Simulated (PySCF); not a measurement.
# GaSnH5 (SMILES [GaH2][SnH3]), step by step

Aim: an energy scan (CCSD(T)/STO-6G), then the energy along one coordinate (MP2/def2-SVPD) of GaSnH5. The job is set up through a Python script.

Program for the calculation: PySCF 2.14.0.

## (1) The system as given

GaSnH5: 7 atoms, total charge 0, spin state singlet. SMILES: `[GaH2][SnH3]`. The shape comes from GFN2-xTB, which is rough for such elements, and wasn't checked as a minimum.

Bond lengths: Ga1–Sn2 2.605 Å, Ga1–H3 1.585 Å, Ga1–H4 1.587 Å, Sn2–H5 1.682 Å, Sn2–H6 1.683 Å, Sn2–H7 1.685 Å. Angles: Ga1–Sn2–H5 114.5°, Ga1–Sn2–H6 116.9°, Ga1–Sn2–H7 117.9°, Sn2–Ga1–H3 123.9°, Sn2–Ga1–H4 122.0°, H5–Sn2–H6 101.7°, H5–Sn2–H7 101.7°, H6–Sn2–H7 101.7°, H3–Ga1–H4 114.1°.

## (2) An energy scan at CCSD(T)/STO-6G (max memory mb 1860) (run 1)

mol.xyz

```xyz
7
GaH5Sn
Ga    -0.418680    -1.502620     0.098760
Sn     0.293930     0.998510    -0.044910
H     -0.467490    -2.331440     1.448820
H     -0.852430    -2.329380    -1.184020
H     -0.189010     1.780870    -1.453850
H     -0.307050     2.030780     1.140590
H      1.940720     1.353280    -0.005410
```

input.py

```python
import numpy
from pyscf import gto, cc
from scipy.spatial.transform import Rotation

mol = gto.Mole()
mol.atom = 'mol.xyz'
mol.verbose = 3
mol.basis = 'sto-6g'
mol.max_memory = 1860
mol.charge = 0
mol.build()

x0 = mol.atom_coords(unit='angstrom')
axis = x0[0] - x0[1]
r0 = -161.555  # dihedral 5-2-1-3 of the start, degrees
axis /= numpy.linalg.norm(axis)
dm = None
scan, good = [], []
for r in [0, 40, 80, 120, 160, 200, 240, 280, 320]:
    xyz = x0.copy()
    xyz[[0, 2, 3]] = Rotation.from_rotvec(axis * numpy.radians(r - r0)).apply(x0[[0, 2, 3]] - x0[0]) + x0[0]
    mol.set_geom_(xyz, unit='angstrom')
    mf = mol.RHF()
    mf.kernel(dm0=dm)
    dm = mf.make_rdm1()
    mycc = cc.CCSD(mf, frozen=27)
    mycc.kernel()
    e_t = mycc.ccsd_t()
    e_tot = mycc.e_tot + e_t
    scan.append((r, e_tot))
    good.append(mf.converged and mycc.converged)
    print('dihedral = %.1f deg   E = %.8f Eh   converged: %s' % (r, e_tot, good[-1]))

e0 = min(e for r, e in scan)
print('angle   E - Emin (kcal/mol)')
for r, e in scan:
    print('%6.3f %10.3f' % (r, (e - e0) * 627.5095))
```

The run is started by

```console
$ OMP_NUM_THREADS=1 python input.py
```

Log:

```text
SCF not converged.
SCF energy = -7909.90167591588
CCSD not converged
E(CCSD) = -7910.014725487948  E_corr = -0.1130495720720948
CCSD(T) correction = -0.00763582348069714
dihedral = 0.0 deg   E = -7910.02236131 Eh   converged: False
SCF not converged.
SCF energy = -7909.90171545683
CCSD not converged
E(CCSD) = -7910.014764937185  E_corr = -0.1130494803499573
CCSD(T) correction = -0.00764432693731388
dihedral = 40.0 deg   E = -7910.02240926 Eh   converged: False
SCF not converged.
SCF energy = -7909.90182544431
CCSD not converged
E(CCSD) = -7910.014846768338  E_corr = -0.113021324026116
CCSD(T) correction = -0.00759048675822761
dihedral = 80.0 deg   E = -7910.02243726 Eh   converged: False
converged SCF energy = -7909.90183048044
CCSD not converged
E(CCSD) = -7910.014853875346  E_corr = -0.1130233949068743
CCSD(T) correction = -0.00760759862655437
dihedral = 120.0 deg   E = -7910.02246147 Eh   converged: False
SCF not converged.
SCF energy = -7909.90172429314
CCSD not converged
E(CCSD) = -7910.014765034402  E_corr = -0.1130407412562032
CCSD(T) correction = -0.0076679293018665
dihedral = 160.0 deg   E = -7910.02243296 Eh   converged: False
SCF not converged.
SCF energy = -7909.9016968832
CCSD not converged
E(CCSD) = -7910.014746838104  E_corr = -0.1130499548995155
CCSD(T) correction = -0.00768122823351508
dihedral = 200.0 deg   E = -7910.02242807 Eh   converged: False
converged SCF energy = -7909.90179446996
CCSD not converged
E(CCSD) = -7910.01481958046  E_corr = -0.113025110498019
CCSD(T) correction = -0.00761701300327199
dihedral = 240.0 deg   E = -7910.02243659 Eh   converged: False
SCF not converged.
SCF energy = -7909.90184401106
CCSD not converged
E(CCSD) = -7910.01493462606  E_corr = -0.1130906149952154
CCSD(T) correction = -0.00769213353043925
dihedral = 280.0 deg   E = -7910.02262676 Eh   converged: False
SCF not converged.
SCF energy = -7909.90176780658
CCSD not converged
E(CCSD) = -7910.014820175545  E_corr = -0.1130523689676156
CCSD(T) correction = -0.007636751829816
dihedral = 320.0 deg   E = -7910.02245693 Eh   converged: False
angle   E - Emin (kcal/mol)
 0.000      0.167
40.000      0.136
80.000      0.119
120.000      0.104
160.000      0.122
200.000      0.125
240.000      0.119
280.000      0.000
320.000      0.107
```

Wall time 2.3 min (1 thread of Intel Xeon at 2.50GHz (Skylake/Cascade Lake), shared host); peak memory 0.14 GiB.

The iterations ended before the threshold was met.

## (3) An energy scan at MP2/def2-SVPD (core potential, max memory mb 1860) (run 2)

run.py

```python
import numpy
from pyscf import gto, mp
from scipy.spatial.transform import Rotation

system = gto.Mole()
system.atom = [
    ('Ga', (-0.418680, -1.502620, 0.098760)),
    ('Sn', (0.293930, 0.998510, -0.044910)),
    ('H', (-0.467490, -2.331440, 1.448820)),
    ('H', (-0.852430, -2.329380, -1.184020)),
    ('H', (-0.189010, 1.780870, -1.453850)),
    ('H', (-0.307050, 2.030780, 1.140590)),
    ('H', (1.940720, 1.353280, -0.005410)),
]
system.charge = 0
system.basis = 'def2-svpd'
system.verbose = 3
system.max_memory = 1860
system.ecp = {'Sn': 'def2-svp'}
system.build()

x0 = system.atom_coords(unit='angstrom')
axis = x0[0] - x0[1]
r0 = -161.555  # dihedral 5-2-1-3 of the start, degrees
axis /= numpy.linalg.norm(axis)

scan, good = [], []
for r in [0, 40, 80, 120, 160, 200, 240, 280, 320]:
    xyz = x0.copy()
    xyz[[0, 2, 3]] = Rotation.from_rotvec(axis * numpy.radians(r - r0)).apply(x0[[0, 2, 3]] - x0[0]) + x0[0]
    system.set_geom_(xyz, unit='angstrom')
    calc0 = system.RHF()
    calc0.kernel()
    pt = mp.MP2(calc0, frozen=13).run()
    e_final = pt.e_tot
    scan.append((r, e_final))
    good.append(calc0.converged)
    print('dihedral = %.1f deg   E = %.8f Eh   converged: %s' % (r, e_final, good[-1]))

e0 = min(e for r, e in scan)
print('angle   E - Emin (kcal/mol)')
for r, e in scan:
    print('%6.3f %10.3f' % (r, (e - e0) * 627.5095))
```

The run is started by

```console
$ OMP_NUM_THREADS=1 python run.py
```

Log:

```text
converged SCF energy = -2139.21784181509
E(RMP2) = -2139.56910279467  E_corr = -0.351260979579989
E(SCS-RMP2) = -2139.56174367331  E_corr = -0.343901858216076
dihedral = 0.0 deg   E = -2139.56910279 Eh   converged: True
converged SCF energy = -2139.21787708737
E(RMP2) = -2139.56913799721  E_corr = -0.351260909841919
E(SCS-RMP2) = -2139.56177766461  E_corr = -0.343900577243051
dihedral = 40.0 deg   E = -2139.56913800 Eh   converged: True
converged SCF energy = -2139.21797441265
E(RMP2) = -2139.56923829452  E_corr = -0.351263881865975
E(SCS-RMP2) = -2139.56187397184  E_corr = -0.343899559180369
dihedral = 80.0 deg   E = -2139.56923829 Eh   converged: True
converged SCF energy = -2139.21799393353
E(RMP2) = -2139.56925369512  E_corr = -0.351259761594475
E(SCS-RMP2) = -2139.56188980783  E_corr = -0.343895874299996
dihedral = 120.0 deg   E = -2139.56925370 Eh   converged: True
converged SCF energy = -2139.21790178314
E(RMP2) = -2139.56915806664  E_corr = -0.351256283502252
E(SCS-RMP2) = -2139.56179829225  E_corr = -0.34389650911643
dihedral = 160.0 deg   E = -2139.56915807 Eh   converged: True
converged SCF energy = -2139.21787589249
E(RMP2) = -2139.56913173682  E_corr = -0.35125584432676
E(SCS-RMP2) = -2139.56177304592  E_corr = -0.343897153424495
dihedral = 200.0 deg   E = -2139.56913174 Eh   converged: True
converged SCF energy = -2139.21795790322
E(RMP2) = -2139.56921750779  E_corr = -0.351259604566827
E(SCS-RMP2) = -2139.56185501755  E_corr = -0.343897114327698
dihedral = 240.0 deg   E = -2139.56921751 Eh   converged: True
converged SCF energy = -2139.21797977154
E(RMP2) = -2139.56924479144  E_corr = -0.351265019896507
E(SCS-RMP2) = -2139.56187988105  E_corr = -0.343900109503153
dihedral = 280.0 deg   E = -2139.56924479 Eh   converged: True
converged SCF energy = -2139.21790319144
E(RMP2) = -2139.56916717629  E_corr = -0.351263984853584
E(SCS-RMP2) = -2139.5618049966  E_corr = -0.343901805159892
dihedral = 320.0 deg   E = -2139.56916718 Eh   converged: True
angle   E - Emin (kcal/mol)
 0.000      0.095
40.000      0.073
80.000      0.010
120.000      0.000
160.000      0.060
200.000      0.077
240.000      0.023
280.000      0.006
320.000      0.054
```

Wall time 63 s (1 thread of Intel Xeon at 2.50GHz (Skylake/Cascade Lake), shared host); peak memory 0.51 GiB.

The scan, from its lowest point:

| H5–Sn2–Ga1–H3 (°) | energy (kJ/mol) |
| --- | --- |
| 0.000 | 0.4 |
| 40.000 | 0.3 |
| 80.000 | 0.0 |
| 120.000 | 0.0 |
| 160.000 | 0.3 |
| 200.000 | 0.3 |
| 240.000 | 0.1 |
| 280.000 | 0.0 |
| 320.000 | 0.2 |

## (4) Results

| quantity | value |
| --- | --- |
| run 1, CCSD(T)/STO-6G | no result (not converged) |

**Reading.** 1 of the 2 runs gave no usable result.
